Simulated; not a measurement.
## CH5AlBN, SMILES [NH2][Al]1[BH][CH2]1: a single point in a Gaussian basis, step by step

Program: the Python package of the program (0.2.0).

Typed at the interpreter:
```pycon
>>> from pathlib import Path
>>> import json
>>> import dft as az
>>> from ase import Atoms
>>> BASIS_SET = "def2-TZVP"
>>> FUNCTIONAL = "PBE0"
>>> atoms = Atoms(["N", "Al", "B", "C", "H", "H", "H", "H", "H"], positions=[
...     (-0.4413, 1.9438, -1.1887),
...     (0.049, 0.4873, -0.1478),
...     (1.3452, -1.0727, 0.4572),
...     (-0.1141, -1.0565, 0.8569),
...     (-0.8643, 1.598, -2.1136),
...     (-1.2924, 2.4481, -0.7018),
...     (2.4605, -1.6012, 0.4682),
...     (-0.7066, -1.8726, 0.3601),
...     (-0.3475, -0.9205, 1.9922),
... ])
>>> ch5albn = az.Crystal.molecule_from_ase(atoms)
>>> model = (
...     ch5albn.calculation()
...     .basis(gaussian=BASIS_SET)
...     .functional(FUNCTIONAL)
...     .orbitals()
... )
>>> out = model.run(runs_dir="runs")

>>> report = out.report
>>> sorted(key for key in report if key.endswith("_ev"))
['free_energy_ev', 'reference_energy_ev']
>>> print(f"E = {report['free_energy_ev']:.6f} eV = {report['free_energy_ev'] / 27.211386246:.7f} Ha")
E = -9872.964728 eV = -362.8247616 Ha
>>> print("converged:", report["converged"], " doubts:", report["published_state_doubts"] or "none")
converged: True  doubts: none
>>> state = report["mean_field"]["state"]
>>> print(f"mean field: {state['energy']['hartree']:.7f} Ha, <S^2> = {abs(state['spin_squared']):.4f}, stability: {state.get('stability', {}).get('kind')}")
mean field: -362.8247616 Ha, <S^2> = 0.0000, stability: minimum
>>> lines = Path(report["orbitals_path"]).read_text().splitlines()
>>> field_of = lambda key: [line.split("=")[1].strip() for line in lines if line.startswith(key)]
>>> orbitals = [(27.211386 * float(e), s, float(n)) for e, s, n in zip(field_of("Ene="), field_of("Spin="), field_of("Occup="))]
>>> homo = max(e for e, _, n in orbitals if n > 0.5)
>>> lumo = min(e for e, _, n in orbitals if n < 0.5)
>>> for e, spin, n in sorted(orbitals):
...     if homo - 10 < e < lumo + 5:
...         print(f"{spin:6s} {e:10.3f} eV  occupation {n:.0f}")
...
Alpha     -12.781 eV  occupation 2
Alpha     -12.576 eV  occupation 2
Alpha     -11.756 eV  occupation 2
Alpha     -11.347 eV  occupation 2
Alpha     -10.662 eV  occupation 2
Alpha      -8.672 eV  occupation 2
Alpha      -7.629 eV  occupation 2
Alpha      -4.545 eV  occupation 2
Alpha      -2.063 eV  occupation 0
Alpha      -1.004 eV  occupation 0
Alpha       0.014 eV  occupation 0
Alpha       1.135 eV  occupation 0
Alpha       1.599 eV  occupation 0
Alpha       2.177 eV  occupation 0
Alpha       2.299 eV  occupation 0
Alpha       2.533 eV  occupation 0
Alpha       2.806 eV  occupation 0
>>> with open("ch5albn.json", "w") as handle:
...     json.dump({k: report[k] for k in ("free_energy_ev", "reference_energy_ev", "n_occupied", "n_virtual")}, handle, indent=1)
...
```

File `ch5albn.json` afterwards:
```json
{
 "free_energy_ev": -9872.964728359819,
 "reference_energy_ev": -9872.964728359819,
 "n_occupied": [
  18,
  18
 ],
 "n_virtual": [
  142,
  142
 ]
}
```

Reading the output:
- Total energies depend on the basis set; only differences at equal settings carry meaning.
- The geometry is a force-field or estimated start, not a minimum of this method, and the basis set is short of its limit.
- Alpha marks a spatial orbital of a restricted run, filled by both spins.
- Levels such as HOMO and LUMO are orbital energies: with these approximate functionals they aren't the ionisation energy and electron affinity, and their gap isn't the fundamental gap.
- Hardware and time: 4.1 s on 1 thread of Arm Neoverse V2, with other jobs on the host, peak memory 0.36 GiB.

(Lines on the test bed's own set-up are left out of the output.)
